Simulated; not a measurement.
# The first electron to leave Cn³⁶⁺

Aim: remove one electron from each of the outer sub-shells of Cn³⁶⁺ ([Xe] 4f14 5d(3/2: 4, 5/2: 4)) in turn, let the ion relax, and find the cheapest removal. The parent's configuration is the lowest that an earlier search found at this level.

Program: a radial shooting solver on a logarithmic mesh, Libxc functionals. Level of theory: Dirac Kohn-Sham, PBE, spin-unpolarised, spherical densities, finite nucleus. These are calculated values, not measurements, unless marked.

2 further runs of the same task are left out: 2 set aside as unsound or not needed.

### Step 1. The atom as given

- element: copernicium (Z = 112)
- charge: +36
- electrons: 76
- configuration: [Xe] 4f14 5d(3/2: 4, 5/2: 4)
- nuclear rms radius: 6.0716 fm

In the logs a row gives level, spin channel, occupation and eigenvalue; Etot, Ekin, Encl (electron-nucleus), Eh (Hartree) and Exc are energies, all in hartree; err is the last residual, it the number of iterations.

A shell typed twice in an input gives the lower j, then the higher j.

### Step 2. The parent, Cn³⁶⁺

From an earlier run at this level the parent has E = -46762.174325 hartree and these outer levels (eV):

```csv
level,occupation,energy (eV)
4d5/2,6,-2593.1
4f5/2,6,-2112.8
4f7/2,8,-2075.9
5s1/2,2,-1813.7
5p1/2,2,-1705.2
5p3/2,4,-1461.9
5d3/2,4,-1297.3
5d5/2,4,-1258.2
```

### Step 3. Remove 5d5/2: [Xe] 4f14 5d(3/2: 4, 5/2: 3)

The run's settings:

```text
Z 112
configuration [Xe] 4f14 5d4 5d3
relativity Dirac
functional pbe,pbe
spin unpolarised
j_filling energy
nucleus finite rms 6.0716 fm
c 137.035999084
```

The program printed:

```text
1s1/2   1   2.0000       -7075.95883972
2s1/2   1   2.0000       -1472.70869575
2p1/2   1   2.0000       -1437.41093739
2p3/2   1   4.0000       -1039.02376000
3s1/2   1   2.0000        -426.49676149
3p1/2   1   2.0000        -408.89760405
3p3/2   1   4.0000        -312.43316859
3d3/2   1   4.0000        -284.52534688
3d5/2   1   6.0000        -268.02511019
4s1/2   1   2.0000        -151.78028876
4p1/2   1   2.0000        -143.11780590
4p3/2   1   4.0000        -115.25227227
4d3/2   1   4.0000        -101.70497781
4d5/2   1   6.0000         -97.15656502
4f5/2   1   6.0000         -79.52306131
4f7/2   1   8.0000         -78.16217717
5s1/2   1   2.0000         -68.33787428
5p1/2   1   2.0000         -64.34426961
5p3/2   1   4.0000         -55.31843173
5d3/2   1   4.0000         -49.24988465
5d5/2   1   3.0000         -47.79062087
Etot -46715.16179212921
Ekin 66925.4837659612
Encl -126139.63500953453
Eh 13150.133339978547
Exc -651.1438885344353
err 1.8309457324372996e-08
it 14
```

E − E(parent) = 1279.3 eV.

### Step 4. Remove 5d3/2: [Xe] 4f14 5d(3/2: 3, 5/2: 4)

Input: that of step 3 with these lines changed.

```diff
@@ -1,3 +1,3 @@
 Z 112
-configuration [Xe] 4f14 5d4 5d3
+configuration [Xe] 4f14 5d3 5d4
 relativity Dirac
```

The program printed:

```text
1s1/2   1   2.0000       -7076.04288679
2s1/2   1   2.0000       -1472.77878764
2p1/2   1   2.0000       -1437.48625430
2p3/2   1   4.0000       -1039.09221215
3s1/2   1   2.0000        -426.54939091
3p1/2   1   2.0000        -408.95127512
3p3/2   1   4.0000        -312.48460465
3d3/2   1   4.0000        -284.57748399
3d5/2   1   6.0000        -268.07631200
4s1/2   1   2.0000        -151.82478313
4p1/2   1   2.0000        -143.16262368
4p3/2   1   4.0000        -115.29501004
4d3/2   1   4.0000        -101.74792720
4d5/2   1   6.0000         -97.19880999
4f5/2   1   6.0000         -79.56568445
4f7/2   1   8.0000         -78.20452682
5s1/2   1   2.0000         -68.36748543
5p1/2   1   2.0000         -64.37365725
5p3/2   1   4.0000         -55.34279995
5d3/2   1   3.0000         -49.27347844
5d5/2   1   4.0000         -47.81308984
Etot -46713.70196581068
Ekin 66920.96383759499
Encl -126130.30073581584
Eh 13146.687161378588
Exc -651.0522289684217
err 1.8424603018655815e-08
it 14
```

E − E(parent) = 1319.0 eV.

### Step 5. Remove 5p3/2: [Kr] 4d10 4f14 5s2 5p(1/2: 2, 3/2: 3) 5d(3/2: 4, 5/2: 4)

Input: that of step 4 with these lines changed.

```diff
@@ -1,3 +1,3 @@
 Z 112
-configuration [Xe] 4f14 5d3 5d4
+configuration [Kr] 4d10 4f14 5s2 5p2 5p3 5d4 5d4
 relativity Dirac
```

The program printed:

```text
1s1/2   1   2.0000       -7076.15582403
2s1/2   1   2.0000       -1472.80017753
2p1/2   1   2.0000       -1437.52720392
2p3/2   1   4.0000       -1039.10902949
3s1/2   1   2.0000        -426.56892266
3p1/2   1   2.0000        -408.97158249
3p3/2   1   4.0000        -312.50610886
3d3/2   1   4.0000        -284.59085690
3d5/2   1   6.0000        -268.09076892
4s1/2   1   2.0000        -151.85262211
4p1/2   1   2.0000        -143.19076266
4p3/2   1   4.0000        -115.32351528
4d3/2   1   4.0000        -101.77478451
4d5/2   1   6.0000         -97.22576925
4f5/2   1   6.0000         -79.59307717
4f7/2   1   8.0000         -78.23209382
5s1/2   1   2.0000         -68.38940193
5p1/2   1   2.0000         -64.39550873
5p3/2   1   3.0000         -55.36069411
5d3/2   1   4.0000         -49.29047368
5d5/2   1   4.0000         -47.82931342
Etot -46707.63219467465
Ekin 66914.05956942326
Encl -126115.54095907322
Eh 13144.776374208384
Exc -650.9271792330785
err 1.836771556396126e-08
it 14
```

E − E(parent) = 1484.2 eV.

### Step 6. Remove 5p1/2: [Kr] 4d10 4f14 5s2 5p(1/2: 1, 3/2: 4) 5d(3/2: 4, 5/2: 4)

The run's settings:

```text
Z 112
configuration [Kr] 4d10 4f14 5s2 5p1 5p4 5d4 5d4
relativity Dirac
functional pbe,pbe
spin unpolarised
j_filling energy
nucleus finite rms 6.0716 fm
c 137.035999084
```

The program printed:

```text
1s1/2   1   2.0000       -7076.57005451
2s1/2   1   2.0000       -1473.08828175
2p1/2   1   2.0000       -1437.82923565
2p3/2   1   4.0000       -1039.38327385
3s1/2   1   2.0000        -426.81404105
3p1/2   1   2.0000        -409.22055238
3p3/2   1   4.0000        -312.74381404
3d3/2   1   4.0000        -284.83157507
3d5/2   1   6.0000        -268.32913498
4s1/2   1   2.0000        -152.06327380
4p1/2   1   2.0000        -143.40247943
4p3/2   1   4.0000        -115.52228671
4d3/2   1   4.0000        -101.97460092
4d5/2   1   6.0000         -97.42185231
4f5/2   1   6.0000         -79.79385435
4f7/2   1   8.0000         -78.43131421
5s1/2   1   2.0000         -68.51188288
5p1/2   1   1.0000         -64.51674119
5p3/2   1   4.0000         -55.45786922
5d3/2   1   4.0000         -49.38371553
5d5/2   1   4.0000         -47.91755987
Etot -46698.5853400843
Ekin 66873.15831405742
Encl -126050.50863073897
Eh 13129.281441206464
Exc -650.5164646092056
err 1.9314653552541177e-08
it 14
```

E − E(parent) = 1730.3 eV.

### Step 7. What came out

```csv
case,final configuration,Δ-SCF (eV),−ε of the level emptied (eV)
remove 5d5/2,"[Xe] 4f14 5d(3/2: 4, 5/2: 3)",1279.3,1258.2
remove 5d3/2,"[Xe] 4f14 5d(3/2: 3, 5/2: 4)",1319.0,1297.3
remove 5p3/2,"[Kr] 4d10 4f14 5s2 5p(1/2: 2, 3/2: 3) 5d(3/2: 4, 5/2: 4)",1484.2,1461.9
remove 5p1/2,"[Kr] 4d10 4f14 5s2 5p(1/2: 1, 3/2: 4) 5d(3/2: 4, 5/2: 4)",1730.3,1705.2
```

What this shows: The 5d5/2 electron leaves first, at 1279.3 eV; the next cheapest, 5d3/2, costs 1319.0 eV. 5d5/2 is also the highest occupied level of the parent.

Run times: 5 timed runs behind this took 0.11 to 0.13 s of wall time each (median 0.12 s), on one thread (processor not recorded).
